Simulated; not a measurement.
## NiMoIrPdW: the effect of Hubbard term

NiMoIrPdW:

```
Ni Mo Pd Ir W
1.0
     2.34460   -1.43138    0.00906
     2.34460    1.43138    0.00906
    -2.20600    0.00000   10.92374
Ni Mo Pd Ir W
1 1 1 1 1
Cartesian
  1.6857 0.0000 3.2343
  -0.5221 0.0000 9.9690
  0.0775 0.0000 5.3638
  3.2778 0.0000 1.1936
  1.6891 0.0000 7.5942
```

The cell was built by a generator and needn't be a form met in nature.

Alike in all runs:

| Property | Result |
| --- | --- |
| Program | unnamed code |
| Task | projected density of states |
| Functional | PBE |
| Potentials or basis | built-in PAW |
| Cutoff | 420 eV (not typed: the program's choice for these potentials) |
| k mesh | 11 × 11 × 3 |
| Occupations | fermi-dirac, width 0.05 eV |
| Spin | collinear spin, ferromagnetic start |
| Starting moments | [1.0, 1.0, 0.0, 0.6, 0.0] μB |
| Hubbard projectors | ortho-atomic (the default) |
| Double counting | fll (the default) |

| Hubbard term | pressure (GPa) | moment (μB) | largest force (eV/Å) |
| --- | --- | --- | --- |
| Ir d U = 2 eV, Mo d U = 2 eV, Ni d U = 2 eV, Pd d U = 2 eV, W d U = 2 eV | 0.4 | 0.00 | 0.26 |
| Ir d U = 4 eV, Mo d U = 4 eV, Ni d U = 4 eV, Pd d U = 4 eV, W d U = 4 eV | ? | ? | ? |
| Ir d U = 8 eV, Mo d U = 8 eV, Ni d U = 8 eV, Pd d U = 8 eV, W d U = 8 eV | 57.6 | 0.30 | 2.40 |

**Question.** What does the run with Hubbard term Ir d U = 4 eV, Mo d U = 4 eV, Ni d U = 4 eV, Pd d U = 4 eV, W d U = 4 eV give?

**Answer.** Pressure 6.0 GPa; moment 1.34 μB; largest force 0.53 eV/Å.

Caveats: the magnetic or orbital state may not be the lowest; the U is typed as a test and isn't derived for this compound; the starting moments weren't kept (some runs); the pressure on the cell as given is tens of GPa (some runs); forces of over 1 eV/Å show positions far from the minimum, so gaps and moduli don't describe the material at rest (some runs).

Timing: of two of the runs behind this (inputs of 5 atoms), the shorter took 2.9 min of wall time and the longer 6.1 min, on 8 threads of Arm Neoverse V2. Launch command: `dft run input.yaml --threads 8 --pin off --max-ram 20480MiB --backend cpu --events-out ev --progress --plain --runs-dir out`. The hosts were shared, so the times are rough. The program was a development build.
